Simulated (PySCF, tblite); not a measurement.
# C6H8GeN2: geometry, infrared bands and NMR shifts

Aim: predict the infrared bands and NMR shifts of C6H8GeN2 (`N#C[C@@H]1C[CH2][GeH2][C@@H]1C#N`).

Computed with tblite 0.8.0 and PySCF 2.14.0, with density-fitted response routines of our own, on a single molecule in the gas phase. Atoms count from 0, in the outputs and in this text.

**1. The starting structure**

17 atoms, charge 0, multiplicity 1; geometry from: force field or distance geometry start.

Bonds of the start (Å): N0–C1 1.16, C1–C2 1.48, C2–C3 1.56, C3–C4 1.53, C4–Ge5 1.92, Ge5–C6 1.92, C6–C7 1.47, C7–N8 1.16, C6–C2 1.53, C2–H9 1.12, C3–H10 1.11, C3–H11 1.11, C4–H12 1.11, C4–H13 1.10, Ge5–H14 1.56, Ge5–H15 1.55, C6–H16 1.12.

**2. Optimising the geometry with GFN2-xTB**

Job settings and geometry (Å):

```
{"job": {"kind": "relax", "xc": "GFN2-xTB", "basis": "xTB"}, "charge": 0, "multiplicity": 1}
N     -1.454400    -3.038400    -0.981700
C     -1.177300    -2.020400    -0.507300
C     -0.793400    -0.741000     0.121400
C     -0.897800     0.423500    -0.907800
C     -0.348400     1.692000    -0.254900
Ge     1.049800     1.115700     0.931400
C      0.605500    -0.747500     0.746000
C      1.624500    -1.385900    -0.102300
N      2.419300    -1.896800    -0.778200
H     -1.544000    -0.539100     0.931900
H     -0.294600     0.169800    -1.802600
H     -1.954800     0.569600    -1.215100
H      0.046000     2.387700    -1.023200
H     -1.135900     2.198400     0.326200
H      0.795900     1.634300     2.377000
H      2.461300     1.432800     0.382400
H      0.591300    -1.242700     1.746900
```

Command:

```console
> OMP_NUM_THREADS=1 python probes_run.py task.json out
```

This one command runs all jobs of the session in turn.

**Question.** This job is followed by: GFN2-xTB harmonic vibrations, gas phase; GIAO PBE0/pcSseg-1 NMR shielding, non-relativistic, gas phase. What will the session give for the following? strongest single infrared mode (GFN2-xTB); zero-point energy (GFN2-xTB); ¹³C shifts against TMS (PBE0/pcSseg-1); ¹H shifts against TMS (PBE0/pcSseg-1); ¹⁵N shifts against NH3 (PBE0/pcSseg-1); ⁷³Ge shifts against GeMe4 (PBE0/pcSseg-1).

As calculated:

```
                                 quantity                                               value
strongest single infrared mode (GFN2-xTB)                               2037 cm⁻¹, 392 km/mol
             zero-point energy (GFN2-xTB)                                       75.8 kcal/mol
   ¹³C shifts against TMS (PBE0/pcSseg-1)            123.4, 123.3, 35.0, 34.9, 17.7, 12.9 ppm
    ¹H shifts against TMS (PBE0/pcSseg-1)  4.62, 4.59, 2.44, 2.40, 2.10, 2.05, 1.61, 1.09 ppm
   ¹⁵N shifts against NH3 (PBE0/pcSseg-1)                                    309.1, 306.3 ppm
⁷³Ge shifts against GeMe4 (PBE0/pcSseg-1)                                             -81 ppm
```

In words: Relaxing lowered the energy by 0.344 eV in 55 steps; the close pair that moved most is Ge5–C6, from 1.924 to 2.017 Å. No mode is imaginary among the 45: a minimum at this level. The strongest single mode, at 2037 cm⁻¹, moves mainly H15. GFN2-xTB is a fitted tight-binding method: band positions and strengths are rough. Its intensities can rank the bands wrongly. Spin-orbit coupling is left out, which matters for shieldings and couplings at and beside the heavy atoms.

Wall time with 17 atoms in the input: PBE0/pcSseg-1 NMR shielding in PySCF, 75 s, on one thread of Arm Neoverse V1. The hosts were shared, so the times are rough.
